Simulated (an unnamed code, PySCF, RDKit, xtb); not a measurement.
# CH2BrI: from the formula to a structure, part 2 of 2

Only the formula CH2BrI is given. Aim: find the structure of lowest free energy at 298.15 K, then its properties.

xtb, the unnamed code and PySCF; isolated molecules. The steps go on from the part before.

## 11. c077 at CCSD(T)/def2-TZVPP

input.yaml

```yaml
crystal:
  periodic: [false, false, false]
  atoms:
    - {symbol: C, position_ang: [-0.506435, -0.164450, -0.618393]}
    - {symbol: Br, position_ang: [2.322320, 0.677170, 2.358389]}
    - {symbol: I, position_ang: [0.019123, 1.073144, 0.824511]}
    - {symbol: H, position_ang: [-0.988130, -1.092387, -0.343605]}
    - {symbol: H, position_ang: [0.001651, -0.083837, -1.569152]}
basis:
  gaussian: {orbitals: def2-TZVPP}
correlation: {method: ccsd_t, frozen_orbitals: {Br: 9, C: 1, I: 4, H: 0}}
```

Command:

```
dft run input.yaml --threads 2 --pin off --max-ram 4350MiB --events-out events.jsonl --progress --plain --runs-dir runs
```

What it wrote (excerpt; [...] marks lines left out):

```text
Warning: RAYON_NUM_THREADS=2 ignored (pool sized by the plan → 2); use --threads N
Functional definition: HF
  name "HF"
[...]
1144 factors; integrals over basis functions are off by at most 8.4e-4 eV
[...]
mean field -79131.01926482 eV, -2908.0113210509 hartree, gradient 1.7e-6 eV, S^2 0.000000; 1 other end points of the search recorded, 0 dependent functions left out; unrestricted orbitals would lower it
14 core orbitals not correlated: weight in the atoms' cores, before any rotation towards them, 1.000 or more for the frozen orbitals, at most 0.000 for the correlated occupied ones
reference -79131.01926482 eV, -2908.0113210509 hartree; 20, 20 occupied and 123, 123 virtual orbitals, 1144 factors
second order -26.49244572 eV of doubles, -0.00000000 eV of singles
cycle   1  -25.00502705 eV  change     1.5e0 eV  update   1.5e-1
[...]
cycle  13  -25.88663223 eV  change    4.6e-6 eV  update   2.0e-5
perturbative correction -1.02689559 eV, -0.0377377168 hartree
Total energy: -79157.93279264 eV, -2909.0003749555 hartree
```

Wall time 67 s (2 threads of Intel Xeon Platinum 8259CL at 2.50GHz (Skylake/Cascade Lake), shared host); peak memory 1.4 GiB.

For c077 the log finds that unrestricted Hartree-Fock orbitals lie lower, a sign to watch the closed-shell reference there.

## 12. Free energies and the winner

Energies in kcal/mol from c776; G adds the thermal terms to the CCSD(T)/def2-TZVPP energy.

```
label          SMILES     spin  B3LYP-D3(BJ)/6-311G**  HF/def2-TZVPP  MP2/def2-TZVPP  CCSD(T)/def2-TZVPP     G  share at equilibrium     T1
 c776            BrCI  singlet                    0.0            0.0             0.0                 0.0   0.0               100.0 %  0.008
 c077  [CH2][I][Br] ‡  singlet                   44.9           63.5            48.9                47.2  45.1               < 0.1 %  0.016
c077t     [Br].[CH2]I  triplet                   55.1           40.7            69.4                63.0  56.8               < 0.1 %  0.016
```

‡ marks the bonded skeleton alone, with all bonds drawn single: no Lewis structure was assigned that passes a check against the bond lengths.

Lowest found: c776, `BrCI`, a singlet of point group Cs. Bond lengths: C1–Br2 1.948 Å, C1–I3 2.171 Å, C1–H4 1.082 Å, C1–H5 1.082 Å. Angles: Br2–C1–I3 115.1°, Br2–C1–H4 107.7°, Br2–C1–H5 107.7°, I3–C1–H4 107.1°, I3–C1–H5 107.1°, H4–C1–H5 112.2°.

```xyz
5

C     0.4751   -0.0931    0.3670
Br   -1.2553    0.7345    0.0257
I     2.1890    1.0232   -0.3607
H     0.4860   -1.0533   -0.1326
H     0.5898   -0.1880    1.4392
```

## 13. Density, orbitals and dipole (PBE0/def2-TZVPD)

input.yaml

```yaml
crystal:
  periodic: [false, false, false]
  atoms:
    - {symbol: C, position_ang: [0.475139, -0.093106, 0.367036]}
    - {symbol: Br, position_ang: [-1.255319, 0.734485, 0.025747]}
    - {symbol: I, position_ang: [2.188950, 1.023206, -0.360709]}
    - {symbol: H, position_ang: [0.485977, -1.053331, -0.132569]}
    - {symbol: H, position_ang: [0.589803, -0.188045, 1.439226]}
basis:
  gaussian:
    orbitals: def2-TZVPD
hamiltonian:
  xc: {name: PBE0}
output: {forces: true, orbitals: {seedname: orbitals}}
```

Command:

```
dft run input.yaml --threads 2 --pin off --max-ram 4350MiB --events-out events.jsonl --progress --plain --runs-dir runs
```

What it wrote (excerpt; [...] marks lines left out):

```text
Warning: RAYON_NUM_THREADS=2 ignored (pool sized by the plan → 2); use --threads N
Functional definition: PBE0
  name "PBE0"
[...]
1207 factors; their error is unknown
[...]
mean field -79208.21800233 eV, -2910.8483223273 hartree, gradient 3.2e-5 eV, S^2 0.000000; 0 other end points of the search recorded, 0 dependent functions left out
[...]
reference -79208.21803917 eV, -2910.8483236811 hartree; 34, 34 occupied and 137, 137 virtual orbitals, 1207 factors
Total energy: -79208.21803917 eV, -2910.8483236811 hartree
Atom 0 at     0.475139    -0.093106     0.367036 Å, force    -0.020507     0.462499    -0.253255 eV/Å
Atom 1 at    -1.255319     0.734485     0.025747 Å, force     0.528844    -0.194488     0.072134 eV/Å
Atom 2 at     2.188950     1.023206    -0.360709 Å, force    -0.542819    -0.306601     0.204643 eV/Å
Atom 3 at     0.485977    -1.053331    -0.132569 Å, force     0.014147    -0.006495    -0.058609 eV/Å
Atom 4 at     0.589803    -0.188045     1.439226 Å, force     0.020336     0.045085     0.035087 eV/Å
Dipole moment:     0.065008    -0.238919     0.127233 e Å
```

Wall time 6 s (2 threads of Intel Xeon Platinum 8259CL at 2.50GHz (Skylake/Cascade Lake), shared host).

## 14. Frequencies after a tight-binding relaxation (GFN2-xTB)

start.xyz

```xyz
5
c776
C      0.475139    -0.093106     0.367036
Br    -1.255319     0.734485     0.025747
I      2.188950     1.023206    -0.360709
H      0.485977    -1.053331    -0.132569
H      0.589803    -0.188045     1.439226
```

Command:

```
xtb start.xyz --gfn 2 --ohess tight
```

What it wrote (excerpt; [...] marks lines left out):

```text
* xtb version 6.7.1
[...]
          :  # basis functions                  26          :
[...]
          :  # electrons                        20          :
[...]
          :  Hamiltonian                  GFN2-xTB          :
[...]
          :  net charge                          0          :
          :  unpaired electrons                  0          :
[...]
   *** convergence criteria satisfied after 14 iterations ***
[...]
   *** GEOMETRY OPTIMIZATION CONVERGED AFTER 8 ITERATIONS ***
[...]
   *** convergence criteria satisfied after 3 iterations ***
[...]
         ::                     SUMMARY                     ::
         :::::::::::::::::::::::::::::::::::::::::::::::::::::
         :: total energy             -11.037403907167 Eh    ::
         :: gradient norm              0.000015346233 Eh/a0 ::
         :: HOMO-LUMO gap              4.101985815026 eV    ::
         ::.................................................::
         :: SCC energy               -11.083914052806 Eh    ::
         :: -> isotropic ES            0.005910476428 Eh    ::
         :: -> anisotropic ES          0.003206765491 Eh    ::
         :: -> anisotropic XC          0.000277969360 Eh    ::
         :: -> dispersion             -0.003156724201 Eh    ::
         :: repulsion energy           0.046510145638 Eh    ::
         :: add. restraining           0.000000000000 Eh    ::
         :: total charge              -0.000000000000 e     ::
         :::::::::::::::::::::::::::::::::::::::::::::::::::::
[...]
        10        2.0000           -0.4288477             -11.6695 (HOMO)
        11                         -0.2781028              -7.5676 (LUMO)
[...]
     #   Z          covCN         q      C6AA      α(0)
     1   6 C        3.721     0.057    19.726     6.343
     2  35 Br       1.230    -0.136   188.805    22.155
     3  53 I        1.281    -0.079   377.803    33.553
     4   1 H        0.933     0.079     1.988     2.205
     5   1 H        0.933     0.079     1.988     2.205
[...]
          | TOTAL ENERGY              -11.037403907174 Eh   |
          | TOTAL ENTHALPY            -11.005761961053 Eh   |
          | TOTAL FREE ENERGY         -11.040771211056 Eh   |
          | GRADIENT NORM               0.000014983465 Eh/α |
[...]
```

## 15. Electronic excitations (TD-B3LYP/def2-SVPD)

An in-house driver calls PySCF's response routines at TD-B3LYP/def2-SVPD; it has no typed input.

What it wrote:

```text
coarse grid: 25488 points
cycle   1  E = -2907.3861011872  dE = -2.886e+01  |g| = 3.566e+00  |ddm| = 1.017e+01
cycle   2  E = -2891.5658311610  dE =  1.582e+01  |g| = 5.916e+00  |ddm| = 1.300e+01
cycle   3  E = -2909.1673074420  dE = -1.760e+01  |g| = 1.627e+00  |ddm| = 1.063e+01
cycle   4  E = -2910.3054523627  dE = -1.138e+00  |g| = 1.436e+00  |ddm| = 4.920e+00
cycle   5  E = -2910.5696654575  dE = -2.642e-01  |g| = 8.952e-01  |ddm| = 1.731e+00
cycle   6  E = -2910.8774495358  dE = -3.078e-01  |g| = 4.301e-01  |ddm| = 1.476e+00
cycle   7  E = -2910.9333702903  dE = -5.592e-02  |g| = 1.870e-01  |ddm| = 6.161e-01
cycle   8  E = -2910.9423818171  dE = -9.012e-03  |g| = 4.069e-02  |ddm| = 2.536e-01
cycle   9  E = -2910.9429189157  dE = -5.371e-04  |g| = 1.253e-02  |ddm| = 5.679e-02
cycle  10  E = -2910.9429737052  dE = -5.479e-05  |g| = 1.712e-03  |ddm| = 2.075e-02
cycle  11  E = -2910.9429746578  dE = -9.526e-07  |g| = 4.902e-04  |ddm| = 3.393e-03
final grid: 49072 points
cycle  12  E = -2910.9429543967  dE =  9.787e-09  |g| = 5.625e-04  |ddm| = 1.555e-03
cycle  13  E = -2910.9429542440  dE =  1.526e-07  |g| = 9.200e-04  |ddm| = 1.642e-03
cycle  14  E = -2910.9429545009  dE = -2.569e-07  |g| = 1.569e-04  |ddm| = 1.019e-03
cycle  15  E = -2910.9429545082  dE = -7.295e-09  |g| = 1.241e-05  |ddm| = 2.003e-04
cycle  16  E = -2910.9429545083  dE = -5.411e-11  |g| = 1.685e-06  |ddm| = 1.829e-05
converged SCF energy = -2910.9429545083

Static polarisability (au): isotropic 72.880, principal 57.966 62.241 98.434

Singlet excitations
state   eV       nm        f      main configurations
  1   4.2653    290.7   0.00000   H-1->L 0.99
  2   4.3125    287.5   0.01408   H->L 0.97
  3   5.0438    245.8   0.00001   H-3->L 0.99
  4   5.1929    238.8   0.04512   H-2->L 0.95
  5   5.8058    213.6   0.01544   H->L+1 0.95
  6   5.8228    212.9   0.00186   H-1->L+1 0.98
  7   6.3972    193.8   0.00587   H-3->L+1 0.97
  8   6.4982    190.8   0.03074   H-2->L+1 0.85

Triplet excitations (Tamm-Dancoff, eV): 3.7036 3.7303 4.5443
```

The roots found:

```
excited state  energy (eV)  strength
            1        4.265    0.0000
            2        4.312    0.0141
            3        5.044    0.0000
            4        5.193    0.0451
            5        5.806    0.0154
            6        5.823    0.0019
            7        6.397    0.0059
            8        6.498    0.0307
```

## 16. The cation at the same geometry (PBE0/def2-TZVPD)

input.yaml

```yaml
crystal:
  periodic: [false, false, false]
  atoms:
    - symbol: C
      position_ang: [0.475139, -0.093106, 0.367036]
    - symbol: Br
      position_ang: [-1.255319, 0.734485, 0.025747]
    - symbol: I
      position_ang: [2.188950, 1.023206, -0.360709]
    - symbol: H
      position_ang: [0.485977, -1.053331, -0.132569]
    - symbol: H
      position_ang: [0.589803, -0.188045, 1.439226]
basis:
  gaussian: {orbitals: def2-TZVPD}
total_charge: 1
magnetization: {spin_polarized: true, initial_magnetization: 1}
hamiltonian: {xc: pbe0}
```

Command:

```
dft run input.yaml --threads 2 --pin off --max-ram 4350MiB --events-out events.jsonl --progress --plain --runs-dir runs
```

What it wrote:

```text
Warning: RAYON_NUM_THREADS=2 ignored (pool sized by the plan → 2); use --threads N
[... 2 set-up lines as earlier in the session ...]
  parameter a = 0.25
  parameter kappa = 0.804
  parameter beta = 0.06672455060314922
  exchange = (1 - a)*pbe_x(kappa = kappa, mu = beta*pi^2/3) + a*exact_x
  correlation = pbe_c(beta = beta)
1207 factors; their error is unknown
mean field evaluation 1: about -79188.4324 eV, gradient 4.4e1 eV
mean field evaluation 2: about -79164.2804 eV, gradient 7.4e1 eV
mean field evaluation 4: about -79197.6979 eV, gradient 6.3e0 eV
mean field evaluation 8: about -79197.9090 eV, gradient 2.6e-1 eV
mean field evaluation 16: about -79198.4535 eV, gradient 1.8e-3 eV
mean field evaluation 32: about -79196.8954 eV, gradient 1.2e1 eV
mean field evaluation 64: about -79197.7996 eV, gradient 4.0e0 eV
mean field -79198.45354669 eV, -2910.4894852008 hartree, gradient 7.8e-6 eV, S^2 0.756662; 7 other end points of the search recorded, 0 dependent functions left out
reference -79198.45357328 eV, -2910.4894861780 hartree; 34, 33 occupied and 137, 138 virtual orbitals, 1207 factors
Total energy: -79198.45357328 eV, -2910.4894861780 hartree
```

Run time: 37 s. Hardware: 2 threads of Intel Xeon Platinum 8259CL at 2.50GHz (Skylake/Cascade Lake), shared host; peak memory 0.91 GiB.

Difference from the parent: 9.76 eV.

## 17. The anion at the same geometry (PBE0/def2-TZVPD)

input.yaml

```yaml
crystal:
  periodic: [false, false, false]
  atoms:
    - {symbol: C, position_ang: [0.475139, -0.093106, 0.367036]}
    - {symbol: Br, position_ang: [-1.255319, 0.734485, 0.025747]}
    - {symbol: I, position_ang: [2.188950, 1.023206, -0.360709]}
    - {symbol: H, position_ang: [0.485977, -1.053331, -0.132569]}
    - {symbol: H, position_ang: [0.589803, -0.188045, 1.439226]}
basis:
  gaussian:
    orbitals: def2-TZVPD
magnetization:
  spin_polarized: true
  initial_magnetization: 1
scf:
  lower_state_search: "off"
hamiltonian:
  xc: {name: PBE0}
total_charge: -1
```

Command:

```
dft run input.yaml --threads 2 --pin off --max-ram 4350MiB --events-out events.jsonl --progress --plain --runs-dir runs
```

What it wrote (excerpt; [...] marks lines left out):

```text
Warning: RAYON_NUM_THREADS=2 ignored (pool sized by the plan → 2); use --threads N
[... 2 set-up lines as earlier in the session ...]
[...]
1207 factors; their error is unknown
[...]
mean field -79208.47977040 eV, -2910.8579421262 hartree, gradient 2.6e-6 eV, S^2 0.753930; 0 other end points of the search recorded, 0 dependent functions left out
reference -79208.47980580 eV, -2910.8579434271 hartree; 35, 34 occupied and 136, 137 virtual orbitals, 1207 factors
Total energy: -79208.47980580 eV, -2910.8579434271 hartree
Checks for a lower state left out: stability, starts, cluster_reference, orbital_swaps, neighbouring_geometries, increment
```

It took 5.7 s on 2 threads of Intel Xeon Platinum 8259CL at 2.50GHz (Skylake/Cascade Lake), shared host; peak memory 0.55 GiB.

Parent less the species with the added electron: 0.26 eV.

## 18. The triplet at the same geometry (PBE0/def2-TZVPD)

input.yaml, as its differences from that of step 17:

```diff
@@ -13,7 +13,4 @@
   spin_polarized: true
-  initial_magnetization: 1
-scf:
-  lower_state_search: "off"
+  initial_magnetization: 2
 hamiltonian:
   xc: {name: PBE0}
-total_charge: -1
```

Command:

```
dft run input.yaml --threads 2 --pin off --max-ram 4350MiB --events-out events.jsonl --progress --plain --runs-dir runs
```

What it wrote (excerpt; [...] marks lines left out):

```text
Warning: RAYON_NUM_THREADS=2 ignored (pool sized by the plan → 2); use --threads N
[... 7 set-up lines as earlier in the session ...]
1207 factors; their error is unknown
mean field evaluation 1: about -79198.8744 eV, gradient 3.2e1 eV
mean field evaluation 2: about -79181.4662 eV, gradient 5.8e1 eV
mean field evaluation 4: about -79203.5768 eV, gradient 6.6e0 eV
mean field evaluation 8: about -79203.8231 eV, gradient 1.4e-1 eV
mean field evaluation 16: about -79204.3726 eV, gradient 7.1e-3 eV
mean field evaluation 32: about -79204.3507 eV, gradient 1.5e-1 eV
mean field -79204.37262321 eV, -2910.7070072509 hartree, gradient 9.5e-6 eV, S^2 2.007399; 3 other end points of the search recorded, 0 dependent functions left out
reference -79204.37267941 eV, -2910.7070093163 hartree; 35, 33 occupied and 136, 138 virtual orbitals, 1207 factors
Total energy: -79204.37267941 eV, -2910.7070093163 hartree
```

Wall time 20 s (2 threads of Intel Xeon Platinum 8259CL at 2.50GHz (Skylake/Cascade Lake), shared host); peak memory 0.91 GiB.

It lies 3.85 eV above the singlet.

## 19. Stability of the closed-shell solution (PBE0/def2-SVP)

calc.py

```python
from pyscf import gto, dft

molecule = gto.Mole()
molecule.atom = '''
C    0.475139  -0.093106   0.367036
Br  -1.255319   0.734485   0.025747
I    2.188950   1.023206  -0.360709
H    0.485977  -1.053331  -0.132569
H    0.589803  -0.188045   1.439226
'''
molecule.verbose = 3
molecule.charge = 0
molecule.ecp = {'I': 'def2-svp'}
molecule.max_memory = 3100
molecule.basis = 'def2-svp'
molecule.build()

calc0 = dft.RKS(molecule, xc='pbe0')
calc0 = calc0.density_fit(auxbasis='def2-universal-jkfit')
calc0.max_cycle = 100
calc0.grids.level = 3
calc0.kernel()
if not calc0.converged:
    calc0 = calc0.newton().run(calc0.mo_coeff, calc0.mo_occ)

etot = calc0.e_tot
print('Final energy', etot)
mo_i, mo_e, stable_i, stable_e = calc0.stability(internal=True, external=True, return_status=True)
print('stable: internal', stable_i, 'external', stable_e)
```

Command:

```
OMP_NUM_THREADS=2 python calc.py
```

What it wrote:

```text
converged SCF energy = -2910.47907384317
Final energy -2910.4790738431707
<class 'pyscf.df.df_jk.DFRKS'> wavefunction is stable in the internal stability analysis
<class 'pyscf.df.df_jk.DFRKS'> wavefunction is stable in the real -> complex stability analysis
<class 'pyscf.df.df_jk.DFRKS'> wavefunction is stable in the RHF/RKS -> UHF/UKS stability analysis
stable: internal True external True
```

## 20. Outcome

What follows sums up all 2 parts.

| quantity | value |
| --- | --- |
| lowest structure found | BrCI, singlet, Cs |
| next finalist | [CH2][I][Br] ‡, singlet, 45.1 kcal/mol higher in G |
| share at equilibrium, among the finalists | 100.0 % |
| funnel | 11 starts, 8 minima at GFN2-xTB, 8 screening runs, 3 relaxed, 3 ranked |
| harmonic wavenumbers, lowest and highest (B3LYP-D3(BJ)/6-311G**) | 142 and 3228 cm⁻¹ |
| rotational constants, same geometry | 0.8151, 0.02817, 0.02737 cm⁻¹ |
| dipole moment (PBE0/def2-TZVPD) | 1.34 D |
| HOMO energy (PBE0/def2-TZVPD) | -7.67 eV |
| LUMO energy (PBE0/def2-TZVPD) | -1.87 eV |
| HOMO–LUMO gap (PBE0/def2-TZVPD) | 5.80 eV |
| lowest excitation (TD-B3LYP/def2-SVPD) | 4.27 eV (f = 0.000) |
| strongest of the states computed, same level | 5.19 eV (f = 0.045) |
| lowest triplet excitation, same level, Tamm-Dancoff | 3.70 eV |
| vertical ionisation energy | 9.76 eV |
| vertical electron affinity | 0.26 eV |
| vertical triplet less singlet | +3.85 eV |

In words: The search ends on `BrCI`. Among the finalists first place is clear (45.1 kcal/mol); structures outside the list aren't covered. B3LYP-D3(BJ)/6-311G**, HF/def2-TZVPP and MP2/def2-TZVPP already put its bonding pattern lowest among the structures in one piece. Spin-orbit coupling, which matters for elements this heavy, is left out. The search is not exhaustive (a finite list of starts, one conformer a finalist), so a lower isomer can't be ruled out. The lowest isomer need not be the one that is made and kept in a bottle, which depends on barriers.

‡ marks the bonded skeleton alone, with all bonds drawn single: no Lewis structure was assigned that passes a check against the bond lengths.
